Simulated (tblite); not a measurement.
**GFN1-xTB (ALPB dmf, solution state reference) run of CH5ClNNbO (SMILES [CH3][Nb](=[NH])([OH])[Cl])**

What is the energy change on altering one bond length of CH5ClNNbO at GFN1-xTB (ALPB dmf, solution state reference)? Input form: an ASE script.

The results are computed with tblite 0.8.0.

4 further runs of the same task are left out: 1 that didn't finish, 3 set aside as unsound or not needed.

## Step 1: Starting point

The species is CH5ClNNbO (10 atoms), meant as a singlet with charge 0. SMILES: `[CH3][Nb](=[NH])([OH])[Cl]`. Geometry: relaxed at PBE0-D4/def2-TZVP. This is one conformer, not always the lowest.

Bond lengths: C1–Nb2 2.144 Å, Nb2–N3 1.736 Å, Nb2–O4 1.899 Å, Nb2–Cl5 2.313 Å, C1–H6 1.092 Å, C1–H7 1.095 Å, C1–H8 1.096 Å, N3–H9 1.009 Å, O4–H10 0.959 Å. Some angles: C1–Nb2–N3 102.7°, C1–Nb2–O4 107.2°, C1–Nb2–Cl5 108.5°, N3–Nb2–O4 107.7°, N3–Nb2–Cl5 112.2°, O4–Nb2–Cl5 117.4°, Nb2–C1–H6 112.1°, Nb2–C1–H7 108.8°, Nb2–C1–H8 109.8°, Nb2–N3–H9 175.0°.

## Step 2: A single-point energy at GFN1-xTB (ALPB dmf, solution state reference)

Contents of job.py:

```python
import json
import numpy as np
from ase import Atoms
from tblite.ase import TBLite
from ase.units import kcal, mol as mol_
from ase.units import Debye

system = Atoms(
    symbols=["C", "Nb", "N", "O", "Cl", "H", "H", "H", "H", "H"],
    positions=[
        [-1.382800, -0.270100, -0.454100],
        [0.542800, 0.369500, 0.238800],
        [0.787800, -0.613400, 1.649000],
        [1.814300, -0.165500, -1.066100],
        [0.428800, 2.622200, 0.751200],
        [-1.416400, -1.346700, -0.636200],
        [-2.129900, -0.031200, 0.310000],
        [-1.639800, 0.259800, -1.378700],
        [1.015700, -1.161400, 2.464600],
        [2.062500, 0.285500, -1.875800],
    ],
)
start = system.get_positions()

system.calc = TBLite(method="GFN1-xTB", charge=0, solvation=("alpb", "dmf", "reference"))
print(f"E: {system.get_potential_energy() / (kcal / mol_):.6f} kcal/mol")
print(f"Dipole: {np.linalg.norm(system.get_dipole_moment()) / Debye:.4f} D")
for a, q in zip(system, system.get_charges()):
    print(f"{a.symbol}{a.index + 1} {q:+.4f}")
json.dump(dict(energy=system.get_potential_energy(), forces=system.get_forces().tolist(), dipole=system.get_dipole_moment().tolist(), charges=system.get_charges().tolist(),
               symbols=system.get_chemical_symbols(), start=start.tolist(), final=system.positions.tolist()), open("results.json", "w"))
```

Started as:

```sh
python job.py
```

The log of the run:

```text
------------------------------------------------------------
  cycle        total energy    energy error   density error
------------------------------------------------------------
      1     -18.43363633505  -1.8574629E+01   8.6904103E-01
      2     -18.64934208985  -2.1570575E-01   4.9284615E-01
      3     -18.76131050139  -1.1196841E-01   3.8712760E-01
      4     -18.86321717846  -1.0190668E-01   1.8302644E-01
      5     -18.86675015924  -3.5329808E-03   1.6746469E-01
      6     -18.89992190854  -3.3171749E-02   2.8996522E-02
      7     -18.90077330853  -8.5140000E-04   1.1092385E-02
      8     -18.90089566646  -1.2235793E-04   1.4549909E-03
      9     -18.90089896825  -3.3017896E-06   1.0525955E-03
     10     -18.90090028182  -1.3135727E-06   3.3606696E-04
     11     -18.90090038157  -9.9749752E-08   1.3173445E-04
     12     -18.90090040060  -1.9026096E-08   2.7164907E-06
------------------------------------------------------------

 total:                                   0.006 sec
E: -11860.494066 kcal/mol
Dipole: 2.8229 D
C1 -0.2678
Nb2 +1.1876
N3 -0.5486
O4 -0.7109
Cl5 -0.4577
H6 +0.0518
H7 +0.0502
H8 +0.0540
H9 +0.2654
H10 +0.3761
```

It took 0.18 s on 1 thread of Arm Neoverse V1, shared host.

## Step 3: The distorted shape, same level

Contents of job.py:

```python
# GFN1-xTB single point with ASE
import json
import numpy as np
from ase import Atom, Atoms
from tblite.ase import TBLite
from ase.units import Hartree
from ase.units import Debye

atoms = Atoms([
    Atom("C", (-1.575807, -0.334209, -0.523551)),
    Atom("Nb", (0.542800, 0.369500, 0.238800)),
    Atom("N", (0.787800, -0.613400, 1.649000)),
    Atom("O", (1.814300, -0.165500, -1.066100)),
    Atom("Cl", (0.428800, 2.622200, 0.751200)),
    Atom("H", (-1.609407, -1.410809, -0.705651)),
    Atom("H", (-2.322907, -0.095309, 0.240549)),
    Atom("H", (-1.832807, 0.195691, -1.448151)),
    Atom("H", (1.015700, -1.161400, 2.464600)),
    Atom("H", (2.062500, 0.285500, -1.875800)),
])
start = atoms.get_positions()

atoms.calc = TBLite(
    method="GFN1-xTB",
    multiplicity=1,
    solvation=("alpb", "dmf", "reference"),
)
print(f"Energy: {atoms.get_potential_energy() / Hartree:.6f} Eh")
print(f"Dipole: {np.linalg.norm(atoms.get_dipole_moment()) / Debye:.4f} D")
for a, q in zip(atoms, atoms.get_charges()):
    print(f"{a.symbol}{a.index + 1} {q:+.4f}")
json.dump(dict(energy=atoms.get_potential_energy(), forces=atoms.get_forces().tolist(), dipole=atoms.get_dipole_moment().tolist(), charges=atoms.get_charges().tolist(),
               symbols=atoms.get_chemical_symbols(), start=start.tolist(), final=atoms.positions.tolist()), open("results.json", "w"))
```

Started as:

```sh
python job.py
```

The log of the run:

```text
------------------------------------------------------------
  cycle        total energy    energy error   density error
------------------------------------------------------------
      1     -18.41266321461  -1.8547895E+01   8.8000356E-01
      2     -18.63058104200  -2.1791783E-01   5.0250330E-01
      3     -18.75226318094  -1.2168214E-01   3.9283724E-01
      4     -18.85836480226  -1.0610162E-01   1.8318098E-01
      5     -18.86371440727  -5.3496050E-03   1.6265432E-01
      6     -18.89555187296  -3.1837466E-02   1.9465509E-02
      7     -18.89577432851  -2.2245555E-04   1.4373010E-02
      8     -18.89597574869  -2.0142018E-04   2.2087936E-03
      9     -18.89598572599  -9.9773009E-06   8.8496389E-04
     10     -18.89598669164  -9.6564899E-07   2.2033199E-04
     11     -18.89598671129  -1.9653005E-08   1.8646625E-04
     12     -18.89598674917  -3.7883616E-08   6.0800684E-06
------------------------------------------------------------

 total:                                   0.006 sec
Energy: -18.895987 Eh
Dipole: 2.5163 D
C1 -0.2655
Nb2 +1.1895
N3 -0.5463
O4 -0.7091
Cl5 -0.4511
H6 +0.0456
H7 +0.0444
H8 +0.0489
H9 +0.2664
H10 +0.3772
```

Wall time 0.18 s (1 thread of Arm Neoverse V1, shared host).

## Step 4: Outcome

At GFN1-xTB (ALPB dmf, solution state reference):

```
                                                          quantity         value
                                         first shape: total energy  -18.90090 Eh
                                        first shape: dipole moment        2.82 D
                             first shape: largest force on an atom    1.909 eV/Å
                                     distorted shape: total energy  -18.89599 Eh
                                    distorted shape: dipole moment        2.52 D
                         distorted shape: largest force on an atom    1.851 eV/Å
energy change with the C1–Nb2 bond stretched from 2.144 to 2.359 Å      0.134 eV
```

With the C1–Nb2 bond stretched from 2.144 to 2.359 Å the energy rises by 0.13 eV (12.9 kJ/mol). The first shape isn't relaxed at this level, so the change isn't measured from a minimum. The largest force (first shape) is 1.91 eV/Å: the shape isn't a stationary point for this species at this level. Mulliken charges (distorted shape) run from -0.71 on O4 to +1.19 on Nb2.
